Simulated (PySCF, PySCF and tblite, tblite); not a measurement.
# C₆H₆O₃: a path driven as rotation about a bond, and NMR exchange

Aim: the barrier and rate of rotation about a bond in C₆H₆O₃ (`CCOc1cc(=O)c1=O`), and what it does to NMR lines.

Programs: PySCF 2.14.0 with density-fitted response routines of our own, and tblite 0.8.0. All values are computed, except where a source is named. Atoms count from 0 throughout.

## (1) The starting structure

15 atoms, charge 0, multiplicity 1; geometry from: force field or distance geometry start.

Bonds of the start (Å): C0–C1 1.51, C0–H10 1.10, C0–H11 1.09, C0–H9 1.09, C1–H12 1.11, C1–H13 1.09, C1–O2 1.44, C3–C4 1.36, C3–C7 1.49, C4–C5 1.46, C4–H14 1.09, C5–C7 1.48, C5–O6 1.21, C7–O8 1.21, O2–C3 1.28.

## (2) GFN2-xTB relaxation, start minimum

The job: settings as JSON, then the geometry in Å.

```
{"job": {"xc": "GFN2-xTB", "basis": "xTB", "kind": "relax"}, "charge": 0, "multiplicity": 1}
C     -1.904900     0.268700    -0.974200
C     -1.511300    -0.543000     0.230700
O     -0.225100    -1.157800     0.044600
C      0.793000    -0.451300     0.360800
C      1.045600     0.782300     0.884300
C      2.488400     0.593200     0.867400
O      3.487800     1.209500     1.158200
C      2.255300    -0.759200     0.320000
O      2.992500    -1.663500    -0.006700
H     -1.232500     1.108500    -1.129500
H     -2.928000     0.667200    -0.851300
H     -1.887900    -0.346200    -1.877500
H     -1.551100     0.048800     1.171500
H     -2.223600    -1.363300     0.366300
H      0.397400     1.614200     1.174000
```

Started as:

```console
$ OMP_NUM_THREADS=1 python ens_run.py task.json out
```

The driver reads the study from task.json and runs its stages one after another.

The log of the run:

```text
step      E/eV     max force
  0    -762.42476    2.749
  1    -762.44334    3.607
  2    -762.53836    0.536
  3    -762.55483    0.427
  4    -762.57249    0.320
  5    -762.58379    0.268
  6    -762.58867    0.297
  7    -762.59290    0.200
  8    -762.59501    0.104
  9    -762.59591    0.083
 10    -762.59643    0.080
 11    -762.59691    0.052
 12    -762.59723    0.056
 13    -762.59752    0.050
 14    -762.59782    0.050
 15    -762.59806    0.040
 16    -762.59825    0.034
 17    -762.59842    0.033
 18    -762.59858    0.031
 19    -762.59874    0.036
 20    -762.59888    0.041
 21    -762.59904    0.044
 22    -762.59919    0.039
 23    -762.59934    0.029
 24    -762.59948    0.026
 25    -762.59961    0.030
 26    -762.59973    0.034
 27    -762.59983    0.028
 28    -762.59990    0.021
 29    -762.59995    0.018
 30    -762.59999    0.016
 31    -762.60003    0.012
 32    -762.60005    0.012
 33    -762.60008    0.013
 34    -762.60011    0.018
 35    -762.60015    0.021
 36    -762.60021    0.021
 37    -762.60026    0.020
 38    -762.60033    0.022
 39    -762.60041    0.026
 40    -762.60050    0.027
 41    -762.60058    0.022
 42    -762.60064    0.020
 43    -762.60070    0.020
 44    -762.60077    0.024
 45    -762.60086    0.025
 46    -762.60093    0.021
 47    -762.60097    0.015
 48    -762.60101    0.014
 49    -762.60104    0.014
 50    -762.60107    0.012
 51    -762.60109    0.012
 52    -762.60111    0.010
 53    -762.60113    0.010
 54    -762.60115    0.012
 55    -762.60117    0.009
 56    -762.60118    0.010
 57    -762.60120    0.008
 58    -762.60121    0.008
 59    -762.60121    0.008
 60    -762.60122    0.007
 61    -762.60123    0.009
 62    -762.60125    0.014
 63    -762.60127    0.019
 64    -762.60131    0.019
 65    -762.60134    0.016
 66    -762.60137    0.015
 67    -762.60140    0.022
 68    -762.60142    0.021
 69    -762.60145    0.020
 70    -762.60150    0.013
 71    -762.60151    0.009
 72    -762.60152    0.011
 73    -762.60153    0.015
 74    -762.60153    0.007
 75    -762.60153    0.005
 76    -762.60154    0.005
 77    -762.60154    0.002
```

Relaxing gained 0.177 eV and moved the atoms by 0.08 Å on average (rms).

## (3) Relaxed scan, rotation

The job: settings as JSON, then the geometry in Å.

```
{"job": {"xc": "GFN2-xTB", "basis": "xTB", "coordinate": [["t", [4, 3, 2, 1], 0.5], ["t", [7, 3, 2, 1], 0.5]], "kind": "drive"}, "charge": 0, "multiplicity": 1}
C     -1.874456     0.295708    -0.950394
C     -1.543396    -0.593720     0.239357
O     -0.248207    -1.187609     0.107807
C      0.793687    -0.452499     0.384440
C      1.041113     0.818180     0.837069
C      2.497532     0.641734     0.841721
O      3.452352     1.306620     1.121570
C      2.261235    -0.795141     0.321723
O      2.897960    -1.750339     0.001066
H     -1.175946     1.126501    -1.017123
H     -2.880205     0.690405    -0.840424
H     -1.819950    -0.278344    -1.871734
H     -1.591283    -0.027708     1.175899
H     -2.232465    -1.439168     0.291938
H      0.417614     1.653371     1.095653
```

The log of the run:

```text
point  coordinate     E/eV
  0    -73.800     -762.57417
  1    -59.200     -762.49758
  2    -44.400     -762.38700
  3    -29.300     -762.26819
  4    -13.900     -762.17792
  5      1.700     -762.15240
  6     17.300     -762.20261
  7     32.400     -762.28682
  8     47.300     -762.36999
  9     62.000     -762.42858
 10     77.200     -762.62204
 11     91.500     -762.64118
```

The highest point is number 5, 9.7 kcal/mol above the first.

## (4) Nudged elastic band, leg 1

Changed since step 3:

```diff
@@ -1,2 +1,2 @@
-{"job": {"xc": "GFN2-xTB", "basis": "xTB", "coordinate": [["t", [4, 3, 2, 1], 0.5], ["t", [7, 3, 2, 1], 0.5]], "kind": "drive"}, "charge": 0, "multiplicity": 1}
+{"job": {"xc": "GFN2-xTB", "basis": "xTB", "kind": "neb"}, "charge": 0, "multiplicity": 1}
 C     -1.874456     0.295708    -0.950394
```

The log of the run:

```text
image   E - E0 / eV
  0       0.0000
  1       0.1242
  2       0.4360
  3       0.3365
  4       0.1126
  5       0.0104
  6      -0.0427
```

The highest point is number 2, 10.1 kcal/mol above the first.

## (5) Saddle search, leg 1

The job: settings as JSON, then the geometry in Å.

```
{"job": {"xc": "GFN2-xTB", "basis": "xTB", "kind": "saddle"}, "charge": 0, "multiplicity": 1}
C     -1.515083    -0.010988    -1.258646
C     -1.695728    -0.415380     0.198153
O     -0.505682    -1.021539     0.710806
C      0.630477    -0.332398     0.677180
C      1.214877     0.648613     1.423740
C      2.443118     0.675312     0.596219
O      3.440059     1.331289     0.554396
C      1.813896    -0.460231    -0.248141
O      2.093678    -1.119154    -1.202066
H     -0.837710     0.837551    -1.341025
H     -2.472256     0.260644    -1.693447
H     -1.095139    -0.842275    -1.820851
H     -1.986303     0.444110     0.814845
H     -2.447716    -1.200732     0.294696
H      0.919510     1.205179     2.294141
```

The log of the run:

```text
step      E/eV     max force
  0    -762.16553   0.0554
  1    -762.15851   0.0855
  2    -762.15479   0.1457
  3    -762.15688   0.1800
  4    -762.15705   0.2395
  5    -762.15793   0.0612
  6    -762.15830   0.0185
  7    -762.15833   0.0054
  8    -762.15833   0.0022
lowest wavenumbers (cm-1): -129.9 47.0 74.7 129.8 216.9 247.6
```

Point group C1; 1 imaginary mode, 130i cm⁻¹, carried by O2, C4, C0, O8. Steps downhill from it reached both ends.

## (6) Shieldings, start: PBE0/pcSseg-1

The job: settings as JSON, then the geometry in Å.

```
{"job": {"kind": "nmr", "xc": "PBE0", "basis": "pcSseg-1", "pop": false}, "charge": 0, "multiplicity": 1}
C     -1.874456     0.295708    -0.950394
C     -1.543396    -0.593720     0.239357
O     -0.248207    -1.187609     0.107807
C      0.793687    -0.452499     0.384440
C      1.041113     0.818180     0.837069
C      2.497532     0.641734     0.841721
O      3.452352     1.306620     1.121570
C      2.261235    -0.795141     0.321723
O      2.897960    -1.750339     0.001066
H     -1.175946     1.126501    -1.017123
H     -2.880205     0.690405    -0.840424
H     -1.819950    -0.278344    -1.871734
H     -1.591283    -0.027708     1.175899
H     -2.232465    -1.439168     0.291938
H      0.417614     1.653371     1.095653
```

The log of the run:

```text
coarse grid: 13496 points
cycle   1  E = -456.9328946387  dE =  1.852e+00  |g| = 1.183e+00  |ddm| = 3.717e+00
cycle   2  E = -455.4674420430  dE =  1.465e+00  |g| = 2.983e+00  |ddm| = 4.456e+00
cycle   3  E = -457.2026606089  dE = -1.735e+00  |g| = 2.127e-01  |ddm| = 3.486e+00
cycle   4  E = -457.2093307950  dE = -6.670e-03  |g| = 1.320e-01  |ddm| = 2.450e-01
cycle   5  E = -457.2125762996  dE = -3.246e-03  |g| = 3.439e-02  |ddm| = 1.132e-01
cycle   6  E = -457.2127991837  dE = -2.229e-04  |g| = 9.640e-03  |ddm| = 2.983e-02
cycle   7  E = -457.2128154509  dE = -1.627e-05  |g| = 3.428e-03  |ddm| = 1.023e-02
cycle   8  E = -457.2128177627  dE = -2.312e-06  |g| = 1.347e-03  |ddm| = 4.587e-03
final grid: 133104 points
cycle   9  E = -457.2984118527  dE =  6.903e-07  |g| = 1.805e-02  |ddm| = 3.167e-02
cycle  10  E = -457.2981900187  dE =  2.218e-04  |g| = 3.889e-02  |ddm| = 4.232e-02
cycle  11  E = -457.2984692922  dE = -2.793e-04  |g| = 3.439e-03  |ddm| = 3.143e-02
cycle  12  E = -457.2984718073  dE = -2.515e-06  |g| = 3.960e-04  |ddm| = 2.730e-03
cycle  13  E = -457.2984718288  dE = -2.145e-08  |g| = 1.940e-04  |ddm| = 4.396e-04
cycle  14  E = -457.2984718361  dE = -7.331e-09  |g| = 4.258e-05  |ddm| = 2.042e-04
cycle  15  E = -457.2984718364  dE = -3.051e-10  |g| = 2.065e-05  |ddm| = 4.743e-05
converged SCF energy = -457.2984718364

GIAO shielding tensors (ppm)
atom      isotropic    diamagn.    paramagn.     s11        s22        s33       span
  0 C      172.119     249.630     -77.511    153.204    177.479    185.673     32.470
  1 C      115.025     246.666    -131.641     80.256     97.936    166.882     86.626
  2 O      147.618     397.862    -250.244     10.011    118.632    314.213    304.202
  3 C      -24.915     252.096    -277.011   -136.298    -27.963     89.517    225.816
  4 C       16.252     257.448    -241.195    -74.445    -22.672    145.874    220.319
  5 C       -8.010     255.153    -263.163    -93.019      6.178     62.811    155.830
  6 O     -231.472     393.819    -625.291   -757.351   -290.966    353.901   1111.253
  7 C      -14.539     249.863    -264.401    -84.116     -5.958     46.457    130.573
  8 O     -298.318     395.202    -693.520   -908.057   -311.240    324.344   1232.401
  9 H       30.026      31.879      -1.852     25.251     30.108     34.719      9.469
 10 H       30.643      28.458       2.186     26.943     27.384     37.603     10.660
 11 H       30.174      29.769       0.406     26.391     27.985     36.146      9.755
 12 H       27.523      31.273      -3.750     24.094     27.308     31.166      7.072
 13 H       26.905      29.039      -2.134     22.533     26.842     31.340      8.806
 14 H       22.950      32.562      -9.611     16.004     24.742     28.105     12.101
```

Run time: 22 s. Hardware: 1 thread of Arm Neoverse V1, shared host; peak memory 0.83 GiB.

This run: HOMO -7.02 eV, LUMO -1.91 eV; dipole 7.09 D.

(Part 1 of 2 ends here.)
